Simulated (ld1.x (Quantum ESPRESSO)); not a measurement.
# A PAW potential for V, from input to tests, part 2 of 2

Aim: build the potential from the settings below, then test how well it stands in for the atom: other configurations, scattering, ghost states and the plane-wave cutoff that it needs.

ld1.x (Quantum ESPRESSO) 7.5; PBE, scalar-relativistic. The steps go on from the part before.

## (3) Configuration tests

Input file V.test.in:

```
 &input
   title='V', zed=23., rel=1, dft='PBE', iswitch=2,
   config='[Ar] 3d3 4s2 4p0'
 /
 &test
   file_pseudo='V.UPF', nconf=8,
   configts(1)='3s2 3p6 3d3 4s2 4p0',
   configts(2)='3s2 3p6 3d3 4s1 4p0',
   configts(3)='3s2 3p6 3d3 4s0 4p0',
   configts(4)='3s2 3p6 3d2 4s0 4p0',
   configts(5)='3s2 3p6 3d3 4s1.5 4p0',
   configts(6)='3s2 3p6 3d3 4s0 4p1',
   configts(7)='3s2 3p6 3d2 4s2 4p0',
   configts(8)='3s2 3p6 3d3 4s0 4p2'
 /
```

Run with:

```console
$ ld1.x < V.test.in > V.test.out
```

V.test.out, the pseudopotential blocks:

```text
     ---------------------- Testing the pseudopotential ----------------------

     V
     scalar relativistic calculation

     atomic number is 23.00   valence charge is 13.00
     dft =SLA  PW   PBX  PBC   lsd =0 sic =0 latt =0  beta=0.20 tr2=1.0E-14
     mesh =1181 r(mesh) = 100.93793 xmin = -7.00 dx = 0.01250

     n l     nl             e AE (Ry)        e PS (Ry)    De AE-PS (Ry)
     1 0     3S   1( 2.00)       -5.16220       -5.16218       -0.00002
     2 1     3P   1( 6.00)       -3.23697       -3.23696       -0.00001
     3 2     3D   1( 3.00)       -0.37958       -0.37956       -0.00002
     2 0     4S   1( 2.00)       -0.34559       -0.34559       -0.00000
     3 1     4P   1( 0.00)       -0.10613       -0.10612       -0.00000

     eps = 2.4E-15  iter =  6

     Etot =   -1898.012815 Ry,    -949.006408 Ha,  -25823.779905 eV
     Etotps =  -213.416538 Ry,    -106.708269 Ha,   -2903.679929 eV

     Ekin =     166.299138 Ry,      83.149569 Ha,    2262.615038 eV
     Encl =    -405.947903 Ry,    -202.973952 Ha,   -5523.202595 eV
     Ehrt =     116.456742 Ry,      58.228371 Ha,    1584.474699 eV
     Ecxc =     -90.224516 Ry,     -45.112258 Ha,   -1227.567071 eV
     (Ecc =      -0.459019 Ry,      -0.229509 Ha,      -6.245270 eV)

     ---------------------- End of pseudopotential test ----------------------

     ---------------------- Testing the pseudopotential ----------------------

     V
     scalar relativistic calculation

     atomic number is 23.00   valence charge is 13.00
     dft =SLA  PW   PBX  PBC   lsd =0 sic =0 latt =0  beta=0.20 tr2=1.0E-14
     mesh =1181 r(mesh) = 100.93793 xmin = -7.00 dx = 0.01250

     n l     nl             e AE (Ry)        e PS (Ry)    De AE-PS (Ry)
     1 0     3S   1( 2.00)       -5.72074       -5.72029       -0.00045
     2 1     3P   1( 6.00)       -3.79624       -3.79597       -0.00028
     3 2     3D   1( 3.00)       -0.92848       -0.92820       -0.00028
     2 0     4S   1( 1.00)       -0.80115       -0.80120        0.00005
     3 1     4P   1( 0.00)       -0.50232       -0.50230       -0.00002

     eps = 1.9E-15  iter = 13

     Etot =   -1897.444328 Ry,    -948.722164 Ha,  -25816.045246 eV
     Etotps =  -212.847978 Ry,    -106.423989 Ha,   -2895.944277 eV
     dEtot_ae =       0.568487 Ry
     dEtot_ps =       0.568560 Ry,   Delta E=      -0.000073 Ry

     Ekin =     165.797319 Ry,      82.898659 Ha,    2255.787441 eV
     Encl =    -398.311598 Ry,    -199.155799 Ha,   -5419.305367 eV
     Ehrt =     109.559895 Ry,      54.779948 Ha,    1490.638313 eV
     Ecxc =     -89.893595 Ry,     -44.946797 Ha,   -1223.064664 eV
     (Ecc =      -0.459019 Ry,      -0.229509 Ha,      -6.245270 eV)

     ---------------------- End of pseudopotential test ----------------------

     ---------------------- Testing the pseudopotential ----------------------

     V
     scalar relativistic calculation

     atomic number is 23.00   valence charge is 13.00
     dft =SLA  PW   PBX  PBC   lsd =0 sic =0 latt =0  beta=0.20 tr2=1.0E-14
     mesh =1181 r(mesh) = 100.93793 xmin = -7.00 dx = 0.01250

     n l     nl             e AE (Ry)        e PS (Ry)    De AE-PS (Ry)
     1 0     3S   1( 2.00)       -6.37798       -6.37695       -0.00103
     2 1     3P   1( 6.00)       -4.45281       -4.45220       -0.00061
     3 2     3D   1( 3.00)       -1.56677       -1.56599       -0.00079
     2 0     4S   1( 0.00)       -1.30829       -1.30844        0.00015
     3 1     4P   1( 0.00)       -0.95286       -0.95282       -0.00004

     eps = 7.3E-15  iter = 12

     Etot =   -1896.393595 Ry,    -948.196797 Ha,  -25801.749288 eV
     Etotps =  -211.797075 Ry,    -105.898538 Ha,   -2881.646008 eV
     dEtot_ae =       1.619221 Ry
     dEtot_ps =       1.619463 Ry,   Delta E=      -0.000243 Ry

     Ekin =     164.820706 Ry,      82.410353 Ha,    2242.499945 eV
     Encl =    -389.121396 Ry,    -194.560698 Ha,   -5294.266307 eV
     Ehrt =     102.049217 Ry,      51.024608 Ha,    1388.450324 eV
     Ecxc =     -89.545601 Ry,     -44.772801 Ha,   -1218.329970 eV
     (Ecc =      -0.459019 Ry,      -0.229509 Ha,      -6.245270 eV)

     ---------------------- End of pseudopotential test ----------------------

     ---------------------- Testing the pseudopotential ----------------------

     V
     scalar relativistic calculation

     atomic number is 23.00   valence charge is 13.00
     dft =SLA  PW   PBX  PBC   lsd =0 sic =0 latt =0  beta=0.20 tr2=1.0E-14
     mesh =1181 r(mesh) = 100.93793 xmin = -7.00 dx = 0.01250

     n l     nl             e AE (Ry)        e PS (Ry)    De AE-PS (Ry)
     1 0     3S   1( 2.00)       -7.62866       -7.63153        0.00286
     2 1     3P   1( 6.00)       -5.68090       -5.68274        0.00184
     3 2     3D   1( 2.00)       -2.71620       -2.71860        0.00240
     2 0     4S   1( 0.00)       -2.04038       -2.03990       -0.00048
     3 1     4P   1( 0.00)       -1.60409       -1.60662        0.00253

     eps = 2.8E-15  iter = 15

     Etot =   -1894.269646 Ry,    -947.134823 Ha,  -25772.851498 eV
     Etotps =  -209.672657 Ry,    -104.836328 Ha,   -2852.741825 eV
     dEtot_ae =       3.743169 Ry
     dEtot_ps =       3.743882 Ry,   Delta E=      -0.000713 Ry

     Ekin =     161.800474 Ry,      80.900237 Ha,    2201.407594 eV
     Encl =    -371.985078 Ry,    -185.992539 Ha,   -5061.114818 eV
     Ehrt =      88.977003 Ry,      44.488501 Ha,    1210.593797 eV
     Ecxc =     -88.465056 Ry,     -44.232528 Ha,   -1203.628398 eV
     (Ecc =      -0.459019 Ry,      -0.229509 Ha,      -6.245270 eV)

     ---------------------- End of pseudopotential test ----------------------

     ---------------------- Testing the pseudopotential ----------------------

     V
     scalar relativistic calculation

     atomic number is 23.00   valence charge is 13.00
     dft =SLA  PW   PBX  PBC   lsd =0 sic =0 latt =0  beta=0.20 tr2=1.0E-14
     mesh =1181 r(mesh) = 100.93793 xmin = -7.00 dx = 0.01250

     n l     nl             e AE (Ry)        e PS (Ry)    De AE-PS (Ry)
     1 0     3S   1( 2.00)       -5.42805       -5.42784       -0.00022
     2 1     3P   1( 6.00)       -3.50329       -3.50316       -0.00013
     3 2     3D   1( 3.00)       -0.64172       -0.64159       -0.00013
     2 0     4S   1( 1.50)       -0.56614       -0.56616        0.00002
     3 1     4P   1( 0.00)       -0.29548       -0.29546       -0.00001

     eps = 3.3E-15  iter =  8

     Etot =   -1897.785591 Ry,    -948.892795 Ha,  -25820.688362 eV
     Etotps =  -213.189288 Ry,    -106.594644 Ha,   -2900.588028 eV
     dEtot_ae =       0.227224 Ry
     dEtot_ps =       0.227251 Ry,   Delta E=      -0.000026 Ry

     Ekin =     166.105789 Ry,      83.052895 Ha,    2259.984394 eV
     Encl =    -402.338445 Ry,    -201.169223 Ha,   -5474.093418 eV
     Ehrt =     113.106878 Ry,      56.553439 Ha,    1538.897476 eV
     Ecxc =     -90.063510 Ry,     -45.031755 Ha,   -1225.376480 eV
     (Ecc =      -0.459019 Ry,      -0.229509 Ha,      -6.245270 eV)

     ---------------------- End of pseudopotential test ----------------------

     ---------------------- Testing the pseudopotential ----------------------

     V
     scalar relativistic calculation

     atomic number is 23.00   valence charge is 13.00
     dft =SLA  PW   PBX  PBC   lsd =0 sic =0 latt =0  beta=0.20 tr2=1.0E-14
     mesh =1181 r(mesh) = 100.93793 xmin = -7.00 dx = 0.01250

     n l     nl             e AE (Ry)        e PS (Ry)    De AE-PS (Ry)
     1 0     3S   1( 2.00)       -5.81460       -5.81343       -0.00116
     2 1     3P   1( 6.00)       -3.88968       -3.88959       -0.00009
     3 2     3D   1( 3.00)       -1.01479       -1.01398       -0.00080
     2 0     4S   1( 0.00)       -0.85381       -0.85412        0.00031
     3 1     4P   1( 1.00)       -0.54932       -0.54914       -0.00017

     eps = 5.0E-15  iter = 17

     Etot =   -1897.142618 Ry,    -948.571309 Ha,  -25811.940268 eV
     Etotps =  -212.545994 Ry,    -106.272997 Ha,   -2891.835569 eV
     dEtot_ae =       0.870197 Ry
     dEtot_ps =       0.870544 Ry,   Delta E=      -0.000347 Ry

     Ekin =     166.088902 Ry,      83.044451 Ha,    2259.754634 eV
     Encl =    -397.282286 Ry,    -198.641143 Ha,   -5405.300871 eV
     Ehrt =     108.480815 Ry,      54.240407 Ha,    1475.956678 eV
     Ecxc =     -89.833425 Ry,     -44.916712 Ha,   -1222.246010 eV
     (Ecc =      -0.459019 Ry,      -0.229509 Ha,      -6.245270 eV)

     ---------------------- End of pseudopotential test ----------------------

     ---------------------- Testing the pseudopotential ----------------------

     V
     scalar relativistic calculation

     atomic number is 23.00   valence charge is 13.00
     dft =SLA  PW   PBX  PBC   lsd =0 sic =0 latt =0  beta=0.20 tr2=1.0E-14
     mesh =1181 r(mesh) = 100.93793 xmin = -7.00 dx = 0.01250

     n l     nl             e AE (Ry)        e PS (Ry)    De AE-PS (Ry)
     1 0     3S   1( 2.00)       -6.15200       -6.15513        0.00314
     2 1     3P   1( 6.00)       -4.20940       -4.21136        0.00196
     3 2     3D   1( 2.00)       -1.27950       -1.28207        0.00257
     2 0     4S   1( 2.00)       -0.91946       -0.91937       -0.00009
     3 1     4P   1( 0.00)       -0.58514       -0.58608        0.00095

     eps = 4.4E-15  iter = 14

     Etot =   -1897.206208 Ry,    -948.603104 Ha,  -25812.805456 eV
     Etotps =  -212.608995 Ry,    -106.304498 Ha,   -2892.692743 eV
     dEtot_ae =       0.806607 Ry
     dEtot_ps =       0.807543 Ry,   Delta E=      -0.000936 Ry

     Ekin =     164.744262 Ry,      82.372131 Ha,    2241.459879 eV
     Encl =    -392.974561 Ry,    -196.487281 Ha,   -5346.691287 eV
     Ehrt =     104.982124 Ry,      52.491062 Ha,    1428.354557 eV
     Ecxc =     -89.360820 Ry,     -44.680410 Ha,   -1215.815892 eV
     (Ecc =      -0.459019 Ry,      -0.229509 Ha,      -6.245270 eV)

     ---------------------- End of pseudopotential test ----------------------

     ---------------------- Testing the pseudopotential ----------------------

     V
     scalar relativistic calculation

     atomic number is 23.00   valence charge is 13.00
     dft =SLA  PW   PBX  PBC   lsd =0 sic =0 latt =0  beta=0.20 tr2=1.0E-14
     mesh =1181 r(mesh) = 100.93793 xmin = -7.00 dx = 0.01250

     n l     nl             e AE (Ry)        e PS (Ry)    De AE-PS (Ry)
     1 0     3S   1( 2.00)       -5.36114       -5.36026       -0.00087
     2 1     3P   1( 6.00)       -3.43588       -3.43631        0.00043
     3 2     3D   1( 3.00)       -0.56504       -0.56452       -0.00052
     2 0     4S   1( 0.00)       -0.45707       -0.45751        0.00044
     3 1     4P   1( 2.00)       -0.19417       -0.19413       -0.00004

     eps = 5.2E-15  iter = 18

     Etot =   -1897.509003 Ry,    -948.754502 Ha,  -25816.925197 eV
     Etotps =  -212.912296 Ry,    -106.456148 Ha,   -2896.819356 eV
     dEtot_ae =       0.503812 Ry
     dEtot_ps =       0.504243 Ry,   Delta E=      -0.000431 Ry

     Ekin =     166.604989 Ry,      83.302494 Ha,    2266.776347 eV
     Encl =    -403.480628 Ry,    -201.740314 Ha,   -5489.633608 eV
     Ehrt =     114.061419 Ry,      57.030709 Ha,    1551.884663 eV
     Ecxc =     -90.098075 Ry,     -45.049037 Ha,   -1225.846759 eV
     (Ecc =      -0.459019 Ry,      -0.229509 Ha,      -6.245270 eV)

     ---------------------- End of pseudopotential test ----------------------
```

Excitation and ionisation energies from 3s2 3p6 3d3 4s2 4p0, with the error of the potential.

| valence configuration | charge | ΔE all-electron (eV) | error AE − PS (meV) |
| --- | --- | --- | --- |
| 3s2 3p6 3d3 4s1 4p0 | +1 | 7.735 | -1.0 |
| 3s2 3p6 3d3 4s0 4p0 | +2 | 22.031 | -3.3 |
| 3s2 3p6 3d2 4s0 4p0 | +3 | 50.928 | -9.7 |
| 3s2 3p6 3d3 4s1.5 4p0 | +0.5 | 3.092 | -0.4 |
| 3s2 3p6 3d3 4s0 4p1 | +1 | 11.840 | -4.7 |
| 3s2 3p6 3d2 4s2 4p0 | +1 | 10.974 | -13 |
| 3s2 3p6 3d3 4s0 4p2 | 0 | 6.855 | -5.9 |

## (4) Logarithmic derivatives

Taken from the files of the generation run. The phase is arctan(r·u′/u) with u = r·R, unwrapped, with energies in Ry. A pole is an energy at which the radial function vanishes at the test radius. The pseudo phase is shifted by a multiple of π to meet the all-electron one at the reference energy. Levels narrower than the energy grid can be missing from the poles. Left out: s, where the overlap operator is not positive , so their phases aren't trusted. The last column is the largest difference on the grid between −1 and +1 Ry.

| channel | radius (bohr) | reference (Ry) | poles AE | poles PS | window around the reference with phases within 0.05 rad (Ry) | largest difference near zero (rad) |
| --- | --- | --- | --- | --- | --- | --- |
| p | 2.36 | -0.11 | -3.14, 4.31 | -3.14, 3.96 | below 4.9 | 0.007 |
| d | 2.36 | -0.38 | -0.03 | -0.03 | below 2.4 | 0.002 |

Phases (rad) along the scan:

```
E (Ry)    p AE    p PS    d AE    d PS
 -7.00   1.399   1.399   1.411   1.411
 -6.48   1.391   1.391   1.405   1.404
 -5.96   1.381   1.381   1.398   1.397
 -5.44   1.369   1.369   1.390   1.389
 -4.92   1.353   1.353   1.381   1.379
 -4.40   1.330   1.329   1.369   1.368
 -3.88   1.281   1.281   1.356   1.355
 -3.36   0.594   0.592   1.340   1.338
 -2.84  -1.735  -1.736   1.318   1.317
 -2.32  -1.807  -1.807   1.288   1.287
 -1.80  -1.856  -1.857   1.241   1.240
 -1.28  -1.913  -1.913   1.149   1.148
 -0.76  -1.993  -1.993   0.799   0.797
 -0.24  -2.129  -2.129  -1.341  -1.341
  0.28  -2.407  -2.407  -1.718  -1.719
  0.80  -3.057  -3.063  -1.863  -1.863
  1.32  -3.885  -3.899  -2.019  -2.020
  1.84  -4.291  -4.305  -2.308  -2.313
  2.36  -4.473  -4.487  -3.024  -3.065
  2.88  -4.572  -4.588  -3.932  -3.988
  3.40  -4.636  -4.656  -4.323  -4.364
  3.92  -4.683  -4.709  -4.491  -4.526
  4.44  -4.721  -4.756  -4.584  -4.617
  4.96  -4.755  -4.806  -4.644  -4.679
```

## (5) Cutoff and ghost test in a Bessel basis

This step uses the generator's waves and projectors in a separate script. Basis: spherical Bessel functions vanishing at 20 bohr, q² up to the cutoff; potential fixed at the reference.

No cutoffs are read. The overlap operator is not positive in s (lowest eigenvalue -0.292), so the test is not defined there. The ghost test is not conclusive.

## (6) Summary of results

What follows sums up all 2 parts.

| quantity | value |
| --- | --- |
| cutoffs | not determined |
| bound ghosts | not determined |
| largest test error (AE − PS) | -13 meV, for 3s2 3p6 3d2 4s2 4p0 |
| largest phase difference near zero energy, channels read | 0.007 rad |
| lowest eigenvalue of the overlap (Bessel basis) | -0.292 (s) |
| density cutoff estimated by the generator | 230 Ry |

**Reading.** The overlap operator is not positive definite in s, so a plane-wave run would break down once the basis is large enough. By total energies transferability is good: the largest error is 13 meV on 11.0 eV, for 3s2 3p6 3d2 4s2 4p0. No cutoffs are read. Ghosts could not be judged. Near zero energy the phases of the channels with partial waves that could be evaluated agree within 0.007 rad.

The calculation behind this took 2 s (wall time) on one thread of Arm Neoverse V1. The machine was shared with other jobs.
